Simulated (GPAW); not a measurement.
# GaSn (Fmmm) in GPAW: a series of runs

One crystal, GaSn, is run at these levels: PBEsol; tasks: relaxation of cell and atoms.

Program: GPAW 26.7.0. These are calculated values, not measurements. Logs are shortened: lines on timing, memory, paths and dates and some standing lists are left out, and cuts for length are marked. The log counts tension as positive stress, the text compression.

### 1 Starting point

The structure is orthorhombic, space group Fmmm (No. 69). The conventional cell has a = 5.459 Å, b = 5.806 Å, c = 6.196 Å, α = 90.00°, β = 90.00°, γ = 90.00°. Around Ga (site symmetry mmm) lie 6 Sn at 2.73 to 3.10 Å. Around Sn (site symmetry mmm) lie 6 Ga at 2.73 to 3.10 Å.

The cell was built by a generator and needn't be a form met in nature.

### 2 Relaxation of cell and atoms, PBEsol, target pressure 5 GPa, at which the enthalpy is minimised

run.py

```python
from ase.filters import FrechetCellFilter
from ase.io import read, write
from ase.optimize import BFGS
from ase.units import GPa
from gpaw import GPAW, PW, setup_paths

setup_paths.insert(0, '.')

atoms = read('GaSn.xyz')

calc = GPAW(mode=PW(600),
            xc='PBEsol',
            kpts={'size': (8, 8, 8), 'gamma': True},
            occupations={'name': 'fermi-dirac', 'width': 0.05},
            nbands=17,
            convergence={'density': 1e-05, 'forces': 0.0001},
            maxiter=150,
            txt='gpaw.txt')
atoms.calc = calc
opt = BFGS(FrechetCellFilter(atoms, scalar_pressure=5 * GPa), trajectory='relax.traj', logfile='-')
done = opt.run(fmax=0.02, steps=60)
calc.write('gs.gpw')
write('result.traj', atoms)
print('Converged:', done)
print('Cell:', atoms.cell.cellpar().round(4))
print('Volume:', round(atoms.get_volume(), 4))
print(atoms.get_scaled_positions().round(5))
```

GaSn.xyz

```xyz
2
Lattice="0.0000000000 2.9028814200 3.0982155700 2.7292512900 0.0000000000 3.0982155700 2.7292512900 2.9028814200 0.0000000000" Properties=species:S:1:pos:R:3 pbc="T T T"
Ga     2.7292512900      2.9028814200      3.0982155700
Sn     0.0000000000      0.0000000000      0.0000000000
```

Potentials or basis: PAW data sets generated in the run's folder for this functional, pw.

Command:

```bash
gpaw-setup -f PBEsol Ga Sn
OMP_NUM_THREADS=1 python run.py
```

gpaw.txt:

```text
__  _  _
 | _ |_)|_||  |
 |__||  | ||/\| - 26.7.0

Input parameters:
  mode=PW(ecut=600.0),
  convergence={'density': 1e-05, 'forces': 0.0001},
  kpts=MonkhorstPack(size=(8, 8, 8), gamma=True),
  maxiter=150,
  nbands=17,
  occupations=Occupations(name='fermi-dirac', width=0.05),
  xc=XC(name='PBEsol')

Diagonalizing LCAO Hamiltonian
Converting LCAO to pw mode

                Ga

       Sn

Atoms  # Å, Bohr magnetons
|   | symbol |        x |        y |        z |    initial magnetic moments |
|---|--------|----------|----------|----------|-----------------------------|
| 0 |     Ga | 2.729251 | 2.902881 | 3.098216 | ( 0.0000,  0.0000,  0.0000) |
| 1 |     Sn | 0.000000 | 0.000000 | 0.000000 | ( 0.0000,  0.0000,  0.0000) |

Unit cell  # Å
| periodic |        x |        y |        z |  lengths |    angles |
|----------|----------|----------|----------|----------|-----------|
|      yes | 0.000000 | 2.902881 | 3.098216 | 4.245664 | 63.077674 |
|      yes | 2.729251 | 0.000000 | 3.098216 | 4.128892 | 60.123176 |
|      yes | 2.729251 | 2.902881 | 0.000000 | 3.984411 | 56.799151 |

Number of symmetries: 8
Symmetry operations  # r_c * U_cc + t_c -> r_c
|   | kind |            matrix            |
|---|------|------------------------------|
| 0 |  σ   |  1, 0, 0,  1, 0,-1,  1,-1, 0 |
| 1 |  E   |  1, 0, 0,  0, 1, 0,  0, 0, 1 |
| 2 |  C2  |  0, 1,-1,  1, 0,-1,  0, 0,-1 |
| 3 |  σ   |  0, 1,-1,  0, 1, 0, -1, 1, 0 |
| 4 |  C2  |  0,-1, 1,  0,-1, 0,  1,-1, 0 |
| 5 |  σ   |  0,-1, 1, -1, 0, 1,  0, 0, 1 |
| 6 |  i   | -1, 0, 0,  0,-1, 0,  0, 0,-1 |
| 7 |  C2  | -1, 0, 0, -1, 0, 1, -1, 1, 0 |
[... 186 lines left out ...]
No gap
No difference between direct/indirect transitions

Stress tensor  # eV/Ang^3
|         x |        y |        z |
|-----------|----------|----------|
| -0.019772 | 0.000000 | 0.000000 |
|  0.000000 | 0.013708 | 0.000000 |
|  0.000000 | 0.000000 | 0.041702 |

Forces  # eV/Ang
|       x |       y |        z |
|---------|---------|----------|
| 0.00000 | 0.00000 |  0.00000 |  # Ga   0
| 0.00000 | 0.00000 | -0.00000 |  # Sn   1
[... 5 lines left out ...]
       Sn

Atoms  # Å, Bohr magnetons
|   | symbol |        x |        y |         z |    initial magnetic moments |
|---|--------|----------|----------|-----------|-----------------------------|
| 0 |     Ga | 2.723785 | 2.880111 |  3.058862 | ( 0.0000,  0.0000,  0.0000) |
| 1 |     Sn | 0.000000 | 0.000000 | -0.000000 | ( 0.0000,  0.0000,  0.0000) |

Unit cell  # Å
| periodic |        x |        y |        z |  lengths |    angles |
|----------|----------|----------|----------|----------|-----------|
|      yes | 0.000000 | 2.880111 | 3.058862 | 4.201390 | 62.809981 |
|      yes | 2.723785 | 0.000000 | 3.058862 | 4.095808 | 60.128280 |
|      yes | 2.723785 | 2.880111 | 0.000000 | 3.964094 | 57.061739 |

Number of symmetries: 8
Symmetry operations  # r_c * U_cc + t_c -> r_c
|   | kind |            matrix            |
|---|------|------------------------------|
| 0 |  σ   |  1, 0, 0,  1, 0,-1,  1,-1, 0 |
| 1 |  E   |  1, 0, 0,  0, 1, 0,  0, 0, 1 |
| 2 |  C2  |  0, 1,-1,  1, 0,-1,  0, 0,-1 |
| 3 |  σ   |  0, 1,-1,  0, 1, 0, -1, 1, 0 |
| 4 |  C2  |  0,-1, 1,  0,-1, 0,  1,-1, 0 |
| 5 |  σ   |  0,-1, 1, -1, 0, 1,  0, 0, 1 |
| 6 |  i   | -1, 0, 0,  0,-1, 0,  0, 0,-1 |
| 7 |  C2  | -1, 0, 0, -1, 0, 1, -1, 1, 0 |
[... 185 lines left out ...]
No gap
No difference between direct/indirect transitions

Stress tensor  # eV/Ang^3
|         x |        y |        z |
|-----------|----------|----------|
| -0.025686 | 0.000000 | 0.000000 |
|  0.000000 | 0.007573 | 0.000000 |
|  0.000000 | 0.000000 | 0.037452 |

Forces  # eV/Ang
|       x |       y |        z |
|---------|---------|----------|
| 0.00000 | 0.00000 | -0.00000 |  # Ga   0
| 0.00000 | 0.00000 |  0.00000 |  # Sn   1
[... 5 lines left out ...]
       Sn

Atoms  # Å, Bohr magnetons
|   | symbol |        x |        y |         z |    initial magnetic moments |
|---|--------|----------|----------|-----------|-----------------------------|
| 0 |     Ga | 2.701114 | 2.721366 |  2.767773 | ( 0.0000,  0.0000,  0.0000) |
| 1 |     Sn | 0.000000 | 0.000000 | -0.000000 | ( 0.0000,  0.0000,  0.0000) |

Unit cell  # Å
| periodic |        x |        y |        z |  lengths |    angles |
|----------|----------|----------|----------|----------|-----------|
|      yes | 0.000000 | 2.721366 | 2.767773 | 3.881546 | 60.526505 |
|      yes | 2.701114 | 0.000000 | 2.767773 | 3.867374 | 60.158440 |
|      yes | 2.701114 | 2.721366 | 0.000000 | 3.834299 | 59.315055 |

Number of symmetries: 8
Symmetry operations  # r_c * U_cc + t_c -> r_c
|   | kind |            matrix            |
|---|------|------------------------------|
| 0 |  σ   |  1, 0, 0,  1, 0,-1,  1,-1, 0 |
| 1 |  E   |  1, 0, 0,  0, 1, 0,  0, 0, 1 |
| 2 |  C2  |  0, 1,-1,  1, 0,-1,  0, 0,-1 |
| 3 |  σ   |  0, 1,-1,  0, 1, 0, -1, 1, 0 |
| 4 |  C2  |  0,-1, 1,  0,-1, 0,  1,-1, 0 |
| 5 |  σ   |  0,-1, 1, -1, 0, 1,  0, 0, 1 |
| 6 |  i   | -1, 0, 0,  0,-1, 0,  0, 0,-1 |
| 7 |  C2  | -1, 0, 0, -1, 0, 1, -1, 1, 0 |
[... 206 lines left out ...]
       Sn

Atoms  # Å, Bohr magnetons
|   | symbol |        x |        y |         z |    initial magnetic moments |
|---|--------|----------|----------|-----------|-----------------------------|
| 0 |     Ga | 2.717448 | 2.764062 |  2.832114 | ( 0.0000,  0.0000,  0.0000) |
| 1 |     Sn | 0.000000 | 0.000000 | -0.000000 | ( 0.0000,  0.0000,  0.0000) |

Unit cell  # Å
| periodic |        x |        y |        z |  lengths |    angles |
|----------|----------|----------|----------|----------|-----------|
|      yes | 0.000000 | 2.764062 | 2.832114 | 3.957387 | 60.962386 |
|      yes | 2.717448 | 0.000000 | 2.832114 | 3.924971 | 60.127928 |
|      yes | 2.717448 | 2.764062 | 0.000000 | 3.876153 | 58.909686 |

Number of symmetries: 8
Symmetry operations  # r_c * U_cc + t_c -> r_c
|   | kind |            matrix            |
|---|------|------------------------------|
| 0 |  σ   |  1, 0, 0,  1, 0,-1,  1,-1, 0 |
| 1 |  E   |  1, 0, 0,  0, 1, 0,  0, 0, 1 |
| 2 |  C2  |  0, 1,-1,  1, 0,-1,  0, 0,-1 |
| 3 |  σ   |  0, 1,-1,  0, 1, 0, -1, 1, 0 |
| 4 |  C2  |  0,-1, 1,  0,-1, 0,  1,-1, 0 |
| 5 |  σ   |  0,-1, 1, -1, 0, 1,  0, 0, 1 |
| 6 |  i   | -1, 0, 0,  0,-1, 0,  0, 0,-1 |
| 7 |  C2  | -1, 0, 0, -1, 0, 1, -1, 1, 0 |
[... 206 lines left out ...]
       Sn

Atoms  # Å, Bohr magnetons
|   | symbol |        x |        y |         z |    initial magnetic moments |
|---|--------|----------|----------|-----------|-----------------------------|
| 0 |     Ga | 2.729024 | 2.761626 |  2.815024 | ( 0.0000,  0.0000,  0.0000) |
| 1 |     Sn | 0.000000 | 0.000000 | -0.000000 | ( 0.0000,  0.0000,  0.0000) |

Unit cell  # Å
| periodic |        x |        y |        z |  lengths |    angles |
|----------|----------|----------|----------|----------|-----------|
|      yes | 0.000000 | 2.761626 | 2.815024 | 3.943468 | 60.708467 |
|      yes | 2.729024 | 0.000000 | 2.815024 | 3.920706 | 60.124218 |
|      yes | 2.729024 | 2.761626 | 0.000000 | 3.882545 | 59.167315 |

Number of symmetries: 8
Symmetry operations  # r_c * U_cc + t_c -> r_c
|   | kind |            matrix            |
|---|------|------------------------------|
| 0 |  σ   |  1, 0, 0,  1, 0,-1,  1,-1, 0 |
| 1 |  E   |  1, 0, 0,  0, 1, 0,  0, 0, 1 |
| 2 |  C2  |  0, 1,-1,  1, 0,-1,  0, 0,-1 |
| 3 |  σ   |  0, 1,-1,  0, 1, 0, -1, 1, 0 |
| 4 |  C2  |  0,-1, 1,  0,-1, 0,  1,-1, 0 |
| 5 |  σ   |  0,-1, 1, -1, 0, 1,  0, 0, 1 |
| 6 |  i   | -1, 0, 0,  0,-1, 0,  0, 0,-1 |
| 7 |  C2  | -1, 0, 0, -1, 0, 1, -1, 1, 0 |
[... 204 lines left out ...]
       Sn

Atoms  # Å, Bohr magnetons
|   | symbol |        x |        y |        z |    initial magnetic moments |
|---|--------|----------|----------|----------|-----------------------------|
| 0 |     Ga | 2.765048 | 2.768034 | 2.786114 | ( 0.0000,  0.0000,  0.0000) |
| 1 |     Sn | 0.000000 | 0.000000 | 0.000000 | ( 0.0000,  0.0000,  0.0000) |

Unit cell  # Å
| periodic |         x |        y |         z |  lengths |    angles |
|----------|-----------|----------|-----------|----------|-----------|
|      yes | -0.000000 | 2.768034 |  2.786114 | 3.927397 | 60.143460 |
|      yes |  2.765048 | 0.000000 |  2.786114 | 3.925293 | 60.090027 |
|      yes |  2.765048 | 2.768034 | -0.000000 | 3.912480 | 59.766513 |

Number of symmetries: 8
Symmetry operations  # r_c * U_cc + t_c -> r_c
|   | kind |            matrix            |
|---|------|------------------------------|
| 0 |  σ   |  1, 0, 0,  1, 0,-1,  1,-1, 0 |
| 1 |  E   |  1, 0, 0,  0, 1, 0,  0, 0, 1 |
| 2 |  C2  |  0, 1,-1,  1, 0,-1,  0, 0,-1 |
| 3 |  σ   |  0, 1,-1,  0, 1, 0, -1, 1, 0 |
| 4 |  C2  |  0,-1, 1,  0,-1, 0,  1,-1, 0 |
| 5 |  σ   |  0,-1, 1, -1, 0, 1,  0, 0, 1 |
| 6 |  i   | -1, 0, 0,  0,-1, 0,  0, 0,-1 |
| 7 |  C2  | -1, 0, 0, -1, 0, 1, -1, 1, 0 |
[... 205 lines left out ...]
       Sn

Atoms  # Å, Bohr magnetons
|   | symbol |        x |        y |        z |    initial magnetic moments |
|---|--------|----------|----------|----------|-----------------------------|
| 0 |     Ga | 2.774697 | 2.773108 | 2.784154 | ( 0.0000,  0.0000,  0.0000) |
| 1 |     Sn | 0.000000 | 0.000000 | 0.000000 | ( 0.0000,  0.0000,  0.0000) |

Unit cell  # Å
| periodic |        x |        y |         z |  lengths |    angles |
|----------|----------|----------|-----------|----------|-----------|
|      yes | 0.000000 | 2.773108 |  2.784154 | 3.929586 | 60.046857 |
|      yes | 2.774697 | 0.000000 |  2.784154 | 3.930707 | 60.075244 |
|      yes | 2.774697 | 2.773108 | -0.000000 | 3.922891 | 59.877899 |

Number of symmetries: 8
Symmetry operations  # r_c * U_cc + t_c -> r_c
|   | kind |            matrix            |
|---|------|------------------------------|
| 0 |  σ   |  1, 0, 0,  1, 0,-1,  1,-1, 0 |
| 1 |  E   |  1, 0, 0,  0, 1, 0,  0, 0, 1 |
| 2 |  C2  |  0, 1,-1,  1, 0,-1,  0, 0,-1 |
| 3 |  σ   |  0, 1,-1,  0, 1, 0, -1, 1, 0 |
| 4 |  C2  |  0,-1, 1,  0,-1, 0,  1,-1, 0 |
| 5 |  σ   |  0,-1, 1, -1, 0, 1,  0, 0, 1 |
| 6 |  i   | -1, 0, 0,  0,-1, 0,  0, 0,-1 |
| 7 |  C2  | -1, 0, 0, -1, 0, 1, -1, 1, 0 |
[... 187 lines left out ...]
Stress tensor  # eV/Ang^3
|         x |         y |         z |
|-----------|-----------|-----------|
| -0.032235 | -0.000000 | -0.000000 |
| -0.000000 | -0.032554 | -0.000000 |
| -0.000000 | -0.000000 | -0.030377 |

Forces  # eV/Ang
|       x |       y |       z |
|---------|---------|---------|
| 0.00000 | 0.00000 | 0.00000 |  # Ga   0
| 0.00000 | 0.00000 | 0.00000 |  # Sn   1

Interpolating wave functions to new cell

                Ga

       Sn

Atoms  # Å, Bohr magnetons
|   | symbol |        x |        y |        z |    initial magnetic moments |
|---|--------|----------|----------|----------|-----------------------------|
| 0 |     Ga | 2.779120 | 2.775079 | 2.781556 | ( 0.0000,  0.0000,  0.0000) |
| 1 |     Sn | 0.000000 | 0.000000 | 0.000000 | ( 0.0000,  0.0000,  0.0000) |

Unit cell  # Å
| periodic |        x |        y |         z |  lengths |    angles |
|----------|----------|----------|-----------|----------|-----------|
|      yes | 0.000000 | 2.775079 |  2.781556 | 3.929137 | 59.990443 |
|      yes | 2.779120 | 0.000000 |  2.781556 | 3.931993 | 60.062614 |
|      yes | 2.779120 | 2.775079 | -0.000000 | 3.927413 | 59.946943 |

Number of symmetries: 8
Symmetry operations  # r_c * U_cc + t_c -> r_c
|   | kind |            matrix            |
|---|------|------------------------------|
| 0 |  σ   |  1, 0, 0,  1, 0,-1,  1,-1, 0 |
| 1 |  E   |  1, 0, 0,  0, 1, 0,  0, 0, 1 |
| 2 |  C2  |  0, 1,-1,  1, 0,-1,  0, 0,-1 |
| 3 |  σ   |  0, 1,-1,  0, 1, 0, -1, 1, 0 |
| 4 |  C2  |  0,-1, 1,  0,-1, 0,  1,-1, 0 |
| 5 |  σ   |  0,-1, 1, -1, 0, 1,  0, 0, 1 |
| 6 |  i   | -1, 0, 0,  0,-1, 0,  0, 0,-1 |
| 7 |  C2  | -1, 0, 0, -1, 0, 1, -1, 1, 0 |
[... 194 lines left out ...]
Forces  # eV/Ang
|       x |       y |        z |
|---------|---------|----------|
| 0.00000 | 0.00000 | -0.00000 |  # Ga   0
| 0.00000 | 0.00000 | -0.00000 |  # Sn   1

# Writing to gs.gpw (mode='')
```

Run time: 6 min. Hardware: 1 thread of Arm Neoverse V1, shared host; peak memory 0.4 GiB.

What came out:

```yaml
Free_energy: -7.6574 eV
Relaxed_volume: 21.45 Å³/atom
Relaxed_cell: a = 3.929 Å, b = 3.932 Å, c = 3.927 Å, α = 59.99°, β = 60.06°, γ = 59.95°
Space_group_after_relaxing_to_0.05_Å: Fm-3m (No. 225)
Energy_change_on_relaxing_the_enthalpy_is_what_falls: -46.2 meV/atom
Ionic_steps: 8
Pressure_after_relaxing: 5.0 GPa
Band_gap_on_the_k_mesh: none (metal or under the smearing width)
```

The path:
| step | energy change (eV) | largest force (eV/Å) | pressure (GPa) | volume (Å³) |
| --- | --- | --- | --- | --- |
| 1 | 0.0000 | 0.0000 | -1.90 | 49.09 |
| 2 | -0.0268 | 0.0000 | -1.03 | 47.99 |
| 3 | 0.0115 | 0.0000 | 9.75 | 40.69 |
| 4 | -0.0655 | 0.0000 | 5.76 | 42.55 |
| 5 | -0.0694 | 0.0000 | 5.91 | 42.43 |
| 6 | -0.0840 | 0.0000 | 5.45 | 42.65 |
| 7 | -0.0906 | 0.0000 | 5.08 | 42.85 |
| 8 | -0.0925 | 0.0000 | 4.97 | 42.90 |

Final structure:
```cif
data_structure
_symmetry_space_group_name_H-M 'P 1'
_symmetry_Int_Tables_number 1
_cell_length_a 3.9291
_cell_length_b 3.9320
_cell_length_c 3.9274
_cell_angle_alpha 59.990
_cell_angle_beta 60.063
_cell_angle_gamma 59.947
_cell_volume 42.90
loop_
_atom_site_label
_atom_site_type_symbol
_atom_site_fract_x
_atom_site_fract_y
_atom_site_fract_z
_atom_site_occupancy
Ga1 Ga 0.50000 0.50000 0.50000 1
Sn1 Sn 0.00000 0.00000 0.00000 1
```

Caveat: the real-space grid changes only in steps as the cell moves.

### 3 Relaxation of cell and atoms, PBEsol, target pressure 10 GPa, at which the enthalpy is minimised

Changes to run.py since step 2:

```diff
@@ -8,3 +8,3 @@
 
-atoms = read('GaSn.xyz')
+atoms = read('POSCAR')
 
@@ -19,3 +19,3 @@
 atoms.calc = calc
-opt = BFGS(FrechetCellFilter(atoms, scalar_pressure=5 * GPa), trajectory='relax.traj', logfile='-')
+opt = BFGS(FrechetCellFilter(atoms, scalar_pressure=10 * GPa), trajectory='relax.traj', logfile='-')
 done = opt.run(fmax=0.02, steps=60)
```

POSCAR

```
GaSn
1.0
    0.0000000000      2.9028814200      3.0982155700
    2.7292512900      0.0000000000      3.0982155700
    2.7292512900      2.9028814200      0.0000000000
Ga Sn
1 1
Direct
    0.5000000000      0.5000000000      0.5000000000
    0.0000000000      0.0000000000      0.0000000000
```

Potentials or basis: PAW data sets generated in the run's folder for this functional, pw.

Command:

```bash
gpaw-setup -f PBEsol Ga Sn
OMP_NUM_THREADS=1 python run.py
```

Run time: 5.8 min. Hardware: 1 thread of Arm Neoverse V1, shared host; peak memory 0.39 GiB.

It converged, with:

```yaml
Free_energy: -7.5474 eV
Relaxed_volume: 20.26 Å³/atom
Relaxed_cell: a = 3.856 Å, b = 3.856 Å, c = 3.854 Å, α = 60.01°, β = 60.02°, γ = 59.97°
Space_group_after_relaxing_to_0.05_Å: Fm-3m (No. 225)
Energy_change_on_relaxing_the_enthalpy_is_what_falls: +8.7 meV/atom
Ionic_steps: 8
Pressure_after_relaxing: 10.0 GPa
Band_gap_on_the_k_mesh: none (metal or under the smearing width)
```

Stress tensor (GPa, compression positive):
```
10.03  0.00  0.00
 0.00 10.04  0.00
 0.00  0.00  9.96
```

The path:
```tsv
step	energy change (eV)	largest force (eV/Å)	pressure (GPa)	volume (Å³)
1	0.0000	0.0000	-1.90	49.09
2	-0.0298	0.0000	-0.20	47.21
3	0.1899	0.0000	15.71	38.70
4	0.0618	0.0000	11.15	40.26
5	0.0259	0.0000	10.20	40.53
6	0.0167	0.0000	10.00	40.54
7	0.0173	0.0000	10.01	40.53
8	0.0174	0.0000	10.01	40.52
```

Final structure:
```yaml
crystal:
  lattice:
    - [0.00000, 2.72539, 2.72764]
    - [2.72563, 0.00000, 2.72764]
    - [2.72563, 2.72539, 0.00000]
  atoms:
    - { symbol: Ga, position: [0.50000, 0.50000, 0.50000] }
    - { symbol: Sn, position: [0.00000, 0.00000, 0.00000] }
```

Levels at points of the mesh, in eV from the Fermi level:
| k point | band 6 | band 7 | band 8 | band 9 | band 10 | band 11 | band 12 | band 13 |
| --- | --- | --- | --- | --- | --- | --- | --- | --- |
| (0.00, 0.00, 0.00) | -12.06 | 1.45 | 1.45 | 1.46 | 3.37 | 7.22 | 7.23 | 7.23 |
| (0.00, 0.50, 0.50) | -7.58 | -5.44 | -2.55 | -1.96 | -1.95 | 3.23 | 11.65 | 11.68 |
| (0.50, 0.00, 0.50) | -7.57 | -5.44 | -2.55 | -1.96 | -1.95 | 3.23 | 11.65 | 11.68 |
| (0.50, 0.50, 0.00) | -7.59 | -5.44 | -2.54 | -1.95 | -1.95 | 3.23 | 11.67 | 11.67 |
| (0.50, 0.50, 0.50) | -8.40 | -7.86 | 2.20 | 2.21 | 2.71 | 2.72 | 4.09 | 4.68 |

Caveat: the real-space grid changes only in steps as the cell moves; the volume moved by over 15 % at a fixed basis, so the end points are rough.
